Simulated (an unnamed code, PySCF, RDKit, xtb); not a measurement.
# CH9NO2Si2: ranking a sample of isomers, part 2 of 2

Which of a sample of isomers of CH9NO2Si2 is the most stable in the gas at 298.15 K, and what are its properties? The sample is small against all isomers, and the most stable one of this formula need not be in it.

xtb, the unnamed code and PySCF; isolated molecules. Earlier steps stand in the parts before.

### 12 The ranking

Energies in kcal/mol from c909d; G adds the thermal terms to the CCSD(T)/def2-SVP + MP2/def2-TZVPP - MP2/def2-SVP energy. The columns left of the relaxed level are at the tight-binding geometries.

```tsv
label	SMILES	spin	GFN2-xTB	HF/STO-3G	r2SCAN-D4/def2-SVP	B3LYP-D3(BJ)/def2-SVP	HF/def2-SVP	MP2/def2-SVP	CCSD(T)/def2-SVP + MP2/def2-TZVPP - MP2/def2-SVP	G	share at equilibrium	T1
c909d	CO[Si@@H](O)N[SiH3]	singlet	0.0	0.0	0.0	0.0	0.0	0.0	0.0	0.0	99.4 %	0.011
c447d	CO[SiH2]N[SiH2]O	singlet	-2.0	7.6	6.3	1.5	3.7	1.9	1.9	3.0	0.6 %	0.012
```

Lowest found: c909d, `CO[Si@@H](O)N[SiH3]`, a singlet. Bond lengths: C1–O3 1.408 Å, N2–Si5 1.726 Å, O3–Si5 1.664 Å, O4–Si5 1.658 Å, N2–Si6 1.750 Å, C1–H7 1.102 Å, C1–H8 1.106 Å, C1–H9 1.106 Å, Si5–H10 1.486 Å, O4–H11 0.965 Å, N2–H12 1.017 Å, Si6–H13 1.488 Å, Si6–H14 1.494 Å, Si6–H15 1.494 Å. Some angles: C1–O3–Si5 125.2°, N2–Si5–O3 112.9°, N2–Si5–O4 109.1°, O3–Si5–O4 104.0°, Si5–N2–Si6 126.3°, O3–C1–H7 109.0°, O3–C1–H8 111.8°, O3–C1–H9 111.7°, N2–Si5–H10 107.2°, O3–Si5–H10 110.8°.

```xyz
15

C     2.0775    1.9210   -0.2088
N    -0.5802    0.0214   -1.0764
O     2.0112    0.5213   -0.0697
O     1.1394   -1.9443   -0.1964
Si    1.0655   -0.4911   -0.9911
Si   -1.7695   -0.0998    0.2016
H     2.5538    2.3475    0.6882
H     1.0729    2.3704   -0.3147
H     2.6804    2.2165   -1.0881
H     1.5755   -0.5653   -2.3844
H     1.8436   -2.0145    0.4599
H    -0.9224    0.2723   -2.0009
H    -1.0408   -0.1265    1.4986
H    -2.6717    1.0900    0.1579
H    -2.6268   -1.3186    0.1017
```

### 13 Density, orbitals and dipole (PBE0/def2-SVPD)

Input file input.yaml:

```yaml
crystal:
  periodic: [false, false, false]
  atoms:
    - {symbol: C, position_ang: [2.077458, 1.920954, -0.208787]}
    - {symbol: N, position_ang: [-0.580177, 0.021357, -1.076400]}
    - {symbol: O, position_ang: [2.011230, 0.521319, -0.069656]}
    - {symbol: O, position_ang: [1.139427, -1.944296, -0.196397]}
    - {symbol: Si, position_ang: [1.065532, -0.491144, -0.991080]}
    - {symbol: Si, position_ang: [-1.769482, -0.099778, 0.201627]}
    - {symbol: H, position_ang: [2.553767, 2.347542, 0.688175]}
    - {symbol: H, position_ang: [1.072930, 2.370410, -0.314654]}
    - {symbol: H, position_ang: [2.680373, 2.216547, -1.088103]}
    - {symbol: H, position_ang: [1.575467, -0.565339, -2.384428]}
    - {symbol: H, position_ang: [1.843599, -2.014464, 0.459859]}
    - {symbol: H, position_ang: [-0.922393, 0.272264, -2.000943]}
    - {symbol: H, position_ang: [-1.040762, -0.126459, 1.498645]}
    - {symbol: H, position_ang: [-2.671738, 1.090049, 0.157935]}
    - {symbol: H, position_ang: [-2.626830, -1.318636, 0.101694]}
basis:
  gaussian:
    orbitals: def2-SVPD
hamiltonian:
  xc: pbe0
output: {forces: true, orbitals: {seedname: orbitals}}
```

Started as:

```console
$ dft run input.yaml --threads 2 --pin off --max-ram 5220MiB --events-out events.jsonl --progress --plain --runs-dir runs
```

The program printed (excerpt; [...] marks lines left out):

```text
Warning: RAYON_NUM_THREADS=2 ignored (pool sized by the plan → 2); use --threads N
Functional definition: PBE0
  name "PBE0"
[...]
1780 factors; their error is unknown
[...]
mean field -22502.87974643 eV, -826.9655776817 hartree, gradient 4.1e-5 eV, S^2 0.000000; 0 other end points of the search recorded, 0 dependent functions left out
[...]
reference -22502.87978907 eV, -826.9655792486 hartree; 33, 33 occupied and 173, 173 virtual orbitals, 1780 factors
[...]
Atom 10 at     1.843599    -2.014464     0.459859 Å, force    -0.167229    -0.028105    -0.150757 eV/Å
Atom 11 at    -0.922393     0.272264    -2.000943 Å, force     0.064388    -0.029859     0.137460 eV/Å
Atom 12 at    -1.040762    -0.126459     1.498645 Å, force     0.025403     0.000672     0.023724 eV/Å
Atom 13 at    -2.671738     1.090049     0.157935 Å, force    -0.002071     0.020564    -0.014302 eV/Å
Atom 14 at    -2.626830    -1.318636     0.101694 Å, force     0.005629    -0.027282    -0.028274 eV/Å
Dipole moment:     0.067814     0.321886    -0.127926 e Å
```

Run time: 9.6 s. Hardware: 2 threads of Intel Xeon Platinum 8259CL at 2.50GHz (Skylake/Cascade Lake), shared host; peak memory 0.69 GiB.

### 14 Electronic excitations (TD-PBE0/def2-SVPD)

An in-house driver calls PySCF's response routines at TD-PBE0/def2-SVPD; it has no typed input.

The program printed:

```text
coarse grid: 13152 points
cycle   1  E = -826.6970153970  dE =  4.216e-01  |g| = 9.050e-01  |ddm| = 5.359e+00
cycle   2  E = -826.4709235262  dE =  2.261e-01  |g| = 1.398e+00  |ddm| = 2.313e+00
cycle   3  E = -826.8540447384  dE = -3.831e-01  |g| = 7.243e-02  |ddm| = 1.374e+00
cycle   4  E = -826.8546967099  dE = -6.520e-04  |g| = 4.624e-02  |ddm| = 1.210e-01
cycle   5  E = -826.8551299140  dE = -4.332e-04  |g| = 9.725e-03  |ddm| = 5.347e-02
cycle   6  E = -826.8551509869  dE = -2.107e-05  |g| = 2.158e-03  |ddm| = 1.438e-02
cycle   7  E = -826.8551520538  dE = -1.067e-06  |g| = 5.311e-04  |ddm| = 3.123e-03
final grid: 116816 points
cycle   8  E = -826.9656654791  dE = -1.517e-05  |g| = 9.617e-03  |ddm| = 6.567e-02
cycle   9  E = -826.9656416404  dE =  2.384e-05  |g| = 1.462e-02  |ddm| = 2.203e-02
cycle  10  E = -826.9656839783  dE = -4.234e-05  |g| = 1.003e-03  |ddm| = 1.341e-02
cycle  11  E = -826.9656842224  dE = -2.441e-07  |g| = 1.162e-04  |ddm| = 1.145e-03
cycle  12  E = -826.9656842247  dE = -2.255e-09  |g| = 7.031e-05  |ddm| = 2.075e-04
cycle  13  E = -826.9656842255  dE = -8.840e-10  |g| = 2.173e-05  |ddm| = 8.287e-05
converged SCF energy = -826.9656842255

Static polarisability (au): isotropic 80.084, principal 72.777 79.055 88.420

Singlet excitations
state   eV       nm        f      main configurations
  1   6.5626    188.9   0.01066   H->L 0.92
  2   7.2401    171.2   0.01524   H->L+1 0.87
  3   7.4410    166.6   0.00824   H-1->L 0.91
  4   7.5843    163.5   0.00852   H->L+2 0.66, H->L+5 0.12, H->L+3 0.11
  5   7.7307    160.4   0.01286   H->L+4 0.63, H-1->L+1 0.23
  6   7.7317    160.4   0.01210   H-1->L+1 0.67, H->L+4 0.22
  7   7.7974    159.0   0.05290   H->L+3 0.69
  8   7.8756    157.4   0.02687   H->L+5 0.73, H->L+2 0.15

Triplet excitations (Tamm-Dancoff, eV): 6.2382 7.0228 7.2872
```

The roots found:

```tsv
excited state	energy (eV)	strength
1	6.563	0.0107
2	7.240	0.0152
3	7.441	0.0082
4	7.584	0.0085
5	7.731	0.0129
6	7.732	0.0121
7	7.797	0.0529
8	7.876	0.0269
```

### 15 NMR shieldings (GIAO PBE0/pcSseg-1)

An in-house driver calls PySCF's response routines at GIAO PBE0/pcSseg-1; it has no typed input.

The program printed:

```text
coarse grid: 13152 points
cycle   1  E = -827.0476056552  dE =  4.627e-01  |g| = 9.603e-01  |ddm| = 3.392e+00
cycle   2  E = -826.8474514166  dE =  2.002e-01  |g| = 1.413e+00  |ddm| = 1.764e+00
cycle   3  E = -827.2123947923  dE = -3.649e-01  |g| = 7.321e-02  |ddm| = 1.194e+00
cycle   4  E = -827.2130175083  dE = -6.227e-04  |g| = 4.428e-02  |ddm| = 6.860e-02
cycle   5  E = -827.2133815735  dE = -3.641e-04  |g| = 1.058e-02  |ddm| = 3.489e-02
cycle   6  E = -827.2134033564  dE = -2.178e-05  |g| = 2.133e-03  |ddm| = 8.760e-03
cycle   7  E = -827.2134043613  dE = -1.005e-06  |g| = 5.111e-04  |ddm| = 2.110e-03
final grid: 116816 points
cycle   8  E = -827.2642663412  dE = -1.363e-05  |g| = 1.067e-02  |ddm| = 1.558e-02
cycle   9  E = -827.2642408088  dE =  2.553e-05  |g| = 1.587e-02  |ddm| = 1.540e-02
cycle  10  E = -827.2642870744  dE = -4.627e-05  |g| = 1.049e-03  |ddm| = 9.897e-03
cycle  11  E = -827.2642873187  dE = -2.442e-07  |g| = 1.687e-04  |ddm| = 9.153e-04
cycle  12  E = -827.2642873239  dE = -5.261e-09  |g| = 7.056e-05  |ddm| = 1.600e-04
cycle  13  E = -827.2642873247  dE = -7.906e-10  |g| = 2.406e-05  |ddm| = 6.004e-05
converged SCF energy = -827.2642873247

GIAO shielding tensors (ppm)
atom      isotropic    diamagn.    paramagn.     s11        s22        s33       span
  0 C      132.911     242.090    -109.180    106.376    109.486    182.870     76.494
  1 N      240.012     326.817     -86.805    219.513    227.440    273.083     53.570
  2 O      298.101     400.051    -101.949    249.019    303.040    342.246     93.227
  3 O      283.839     389.881    -106.042    250.849    288.800    311.867     61.018
  4 Si     390.399     881.239    -490.840    358.443    395.527    417.227     58.784
  5 Si     410.135     879.892    -469.757    364.608    398.492    467.306    102.698
  6 H       27.573      27.910      -0.337     23.495     25.123     34.102     10.607
  7 H       27.591      30.329      -2.738     22.913     26.894     32.965     10.052
  8 H       27.758      27.103       0.655     23.568     25.205     34.500     10.932
  9 H       26.676      29.031      -2.355     23.239     23.981     32.809      9.570
 10 H       29.667      31.685      -2.019     21.515     25.145     42.340     20.825
 11 H       31.134      32.006      -0.872     23.569     27.783     42.049     18.480
 12 H       26.560      31.033      -4.473     23.037     26.004     30.639      7.602
 13 H       26.720      29.132      -2.412     23.169     24.910     32.082      8.913
 14 H       26.610      28.745      -2.135     22.873     24.562     32.396      9.523
```

Isotropic shieldings, averaged over atoms that the bond graph makes equivalent (absolute, not shifts):

```tsv
atoms	shielding (ppm)
C1	132.9
N2	240.0
O3	298.1
O4	283.8
Si5	390.4
Si6	410.1
H7, H8, H9	27.64
H10	26.68
H11	29.67
H12	31.13
H13, H14, H15	26.63
```

### 16 The cation at the same geometry (PBE0/def2-SVPD)

Input file input.yaml:

```yaml
crystal:
  periodic: [false, false, false]
  atoms:
    - symbol: C
      position_ang: [2.077458, 1.920954, -0.208787]
    - symbol: "N"
      position_ang: [-0.580177, 0.021357, -1.076400]
    - symbol: O
      position_ang: [2.011230, 0.521319, -0.069656]
    - symbol: O
      position_ang: [1.139427, -1.944296, -0.196397]
    - symbol: Si
      position_ang: [1.065532, -0.491144, -0.991080]
    - symbol: Si
      position_ang: [-1.769482, -0.099778, 0.201627]
    - symbol: H
      position_ang: [2.553767, 2.347542, 0.688175]
    - symbol: H
      position_ang: [1.072930, 2.370410, -0.314654]
    - symbol: H
      position_ang: [2.680373, 2.216547, -1.088103]
    - symbol: H
      position_ang: [1.575467, -0.565339, -2.384428]
    - symbol: H
      position_ang: [1.843599, -2.014464, 0.459859]
    - symbol: H
      position_ang: [-0.922393, 0.272264, -2.000943]
    - symbol: H
      position_ang: [-1.040762, -0.126459, 1.498645]
    - symbol: H
      position_ang: [-2.671738, 1.090049, 0.157935]
    - symbol: H
      position_ang: [-2.626830, -1.318636, 0.101694]
basis:
  gaussian:
    orbitals: def2-SVPD
total_charge: 1
magnetization:
  spin_polarized: true
  initial_magnetization: 1
hamiltonian:
  xc: {name: PBE0}
```

Started as:

```console
$ dft run input.yaml --threads 2 --pin off --max-ram 5220MiB --events-out events.jsonl --progress --plain --runs-dir runs
```

The program printed (excerpt; [...] marks lines left out):

```text
Warning: RAYON_NUM_THREADS=2 ignored (pool sized by the plan → 2); use --threads N
[... 2 set-up lines as earlier in the session ...]
[...]
1780 factors; their error is unknown
[...]
mean field -22493.24852797 eV, -826.6116369314 hartree, gradient 7.0e-6 eV, S^2 0.758830; 5 other end points of the search recorded, 0 dependent functions left out
reference -22493.24857079 eV, -826.6116385052 hartree; 33, 32 occupied and 173, 174 virtual orbitals, 1780 factors
Total energy: -22493.24857079 eV, -826.6116385052 hartree
```

It took 66 s on 2 threads of Intel Xeon Platinum 8259CL at 2.50GHz (Skylake/Cascade Lake), shared host; peak memory 1.3 GiB.

Difference from the parent: 9.63 eV.

### 17 The anion at the same geometry (PBE0/def2-SVPD)

Input file input.yaml:

```yaml
crystal:
  periodic: [false, false, false]
  atoms:
    - {symbol: C, position_ang: [2.077458, 1.920954, -0.208787]}
    - {symbol: N, position_ang: [-0.580177, 0.021357, -1.076400]}
    - {symbol: O, position_ang: [2.011230, 0.521319, -0.069656]}
    - {symbol: O, position_ang: [1.139427, -1.944296, -0.196397]}
    - {symbol: Si, position_ang: [1.065532, -0.491144, -0.991080]}
    - {symbol: Si, position_ang: [-1.769482, -0.099778, 0.201627]}
    - {symbol: H, position_ang: [2.553767, 2.347542, 0.688175]}
    - {symbol: H, position_ang: [1.072930, 2.370410, -0.314654]}
    - {symbol: H, position_ang: [2.680373, 2.216547, -1.088103]}
    - {symbol: H, position_ang: [1.575467, -0.565339, -2.384428]}
    - {symbol: H, position_ang: [1.843599, -2.014464, 0.459859]}
    - {symbol: H, position_ang: [-0.922393, 0.272264, -2.000943]}
    - {symbol: H, position_ang: [-1.040762, -0.126459, 1.498645]}
    - {symbol: H, position_ang: [-2.671738, 1.090049, 0.157935]}
    - {symbol: H, position_ang: [-2.626830, -1.318636, 0.101694]}
basis:
  gaussian:
    orbitals: def2-SVPD
hamiltonian:
  xc: pbe0
scf:
  lower_state_search: "off"
total_charge: -1
magnetization:
  spin_polarized: true
  initial_magnetization: 1
```

Started as:

```console
$ dft run input.yaml --threads 2 --pin off --max-ram 5220MiB --events-out events.jsonl --progress --plain --runs-dir runs
```

The program printed (excerpt; [...] marks lines left out):

```text
Warning: RAYON_NUM_THREADS=2 ignored (pool sized by the plan → 2); use --threads N
[... 2 set-up lines as earlier in the session ...]
[...]
1780 factors; their error is unknown
[...]
mean field -22501.57317564 eV, -826.9175620906 hartree, gradient 5.1e-6 eV, S^2 0.750596; 0 other end points of the search recorded, 0 dependent functions left out
reference -22501.57322574 eV, -826.9175639319 hartree; 34, 33 occupied and 172, 173 virtual orbitals, 1780 factors
Total energy: -22501.57322574 eV, -826.9175639319 hartree
Checks for a lower state left out: stability, starts, cluster_reference, orbital_swaps, neighbouring_geometries, increment
```

Run time: 17 s. Hardware: 2 threads of Intel Xeon Platinum 8259CL at 2.50GHz (Skylake/Cascade Lake), shared host; peak memory 0.77 GiB.

Parent less the species with the added electron: -1.31 eV. The extra electron isn't bound at this geometry, so the number measures the basis, not the molecule.

### 18 The triplet at the same geometry (PBE0/def2-SVPD)

Input file input.yaml:

```yaml
crystal:
  periodic: [false, false, false]
  atoms:
    - symbol: C
      position_ang: [2.077458, 1.920954, -0.208787]
    - symbol: N
      position_ang: [-0.580177, 0.021357, -1.076400]
    - symbol: O
      position_ang: [2.011230, 0.521319, -0.069656]
    - symbol: O
      position_ang: [1.139427, -1.944296, -0.196397]
    - symbol: Si
      position_ang: [1.065532, -0.491144, -0.991080]
    - symbol: Si
      position_ang: [-1.769482, -0.099778, 0.201627]
    - symbol: H
      position_ang: [2.553767, 2.347542, 0.688175]
    - symbol: H
      position_ang: [1.072930, 2.370410, -0.314654]
    - symbol: H
      position_ang: [2.680373, 2.216547, -1.088103]
    - symbol: H
      position_ang: [1.575467, -0.565339, -2.384428]
    - symbol: H
      position_ang: [1.843599, -2.014464, 0.459859]
    - symbol: H
      position_ang: [-0.922393, 0.272264, -2.000943]
    - symbol: H
      position_ang: [-1.040762, -0.126459, 1.498645]
    - symbol: H
      position_ang: [-2.671738, 1.090049, 0.157935]
    - symbol: H
      position_ang: [-2.626830, -1.318636, 0.101694]
basis:
  gaussian:
    orbitals: def2-SVPD
magnetization:
  spin_polarized: true
  initial_magnetization: 2
hamiltonian:
  xc: pbe0
```

Started as:

```console
$ dft run input.yaml --threads 2 --pin off --max-ram 5220MiB --events-out events.jsonl --progress --plain --runs-dir runs
```

The program printed (excerpt; [...] marks lines left out):

```text
Warning: RAYON_NUM_THREADS=2 ignored (pool sized by the plan → 2); use --threads N
[... 2 set-up lines as earlier in the session ...]
[...]
1780 factors; their error is unknown
[...]
mean field -22496.68133062 eV, -826.7377901020 hartree, gradient 1.9e-5 eV, S^2 2.006914; 6 other end points of the search recorded, 0 dependent functions left out
reference -22496.68138693 eV, -826.7377921715 hartree; 34, 32 occupied and 172, 174 virtual orbitals, 1780 factors
Total energy: -22496.68138693 eV, -826.7377921715 hartree
```

Wall time 22 s (2 threads of Intel Xeon Platinum 8259CL at 2.50GHz (Skylake/Cascade Lake), shared host); peak memory 0.87 GiB.

It lies 6.20 eV above the singlet.

### 19 Results

What follows sums up all 2 parts.

```
                                           quantity                                                                    value
                             lowest structure found                                             CO[Si@@H](O)N[SiH3], singlet
                                      next finalist                      CO[SiH2]N[SiH2]O, singlet, 3.0 kcal/mol higher in G
          share at equilibrium, among the finalists                                                                   99.4 %
                                             funnel  15 starts, 15 minima at GFN2-xTB, 6 screening runs, 3 relaxed, 2 ranked
                     dipole moment (PBE0/def2-SVPD)                                                                   1.70 D
                       HOMO energy (PBE0/def2-SVPD)                                                                 -7.74 eV
                       LUMO energy (PBE0/def2-SVPD)                                                                  0.17 eV
                     HOMO–LUMO gap (PBE0/def2-SVPD)                                                                  7.91 eV
              lowest excitation (TD-PBE0/def2-SVPD)                                                      6.56 eV (f = 0.011)
lowest triplet excitation, same level, Tamm-Dancoff                                                                  6.24 eV
                         vertical ionisation energy                                                                  9.63 eV
                         vertical electron affinity                       -1.31 eV (unbound: the value depends on the basis)
                      vertical triplet less singlet                                                                 +6.20 eV
```

In words: The lowest structure found is `CO[Si@@H](O)N[SiH3]`. The margin, 3.0 kcal/mol, is modest. HF/STO-3G, r2SCAN-D4/def2-SVP, B3LYP-D3(BJ)/def2-SVP, HF/def2-SVP and MP2/def2-SVP already put its bonding pattern lowest among the structures in one piece; GFN2-xTB favours the singlet CO[SiH2]N[SiH2]O (c447b, not a finalist). 4 minima inside the window were never screened. The search is not exhaustive (a finite list of starts, one conformer a finalist), so a lower isomer can't be ruled out. Patterns outside the rules of the enumeration were met only by chance.
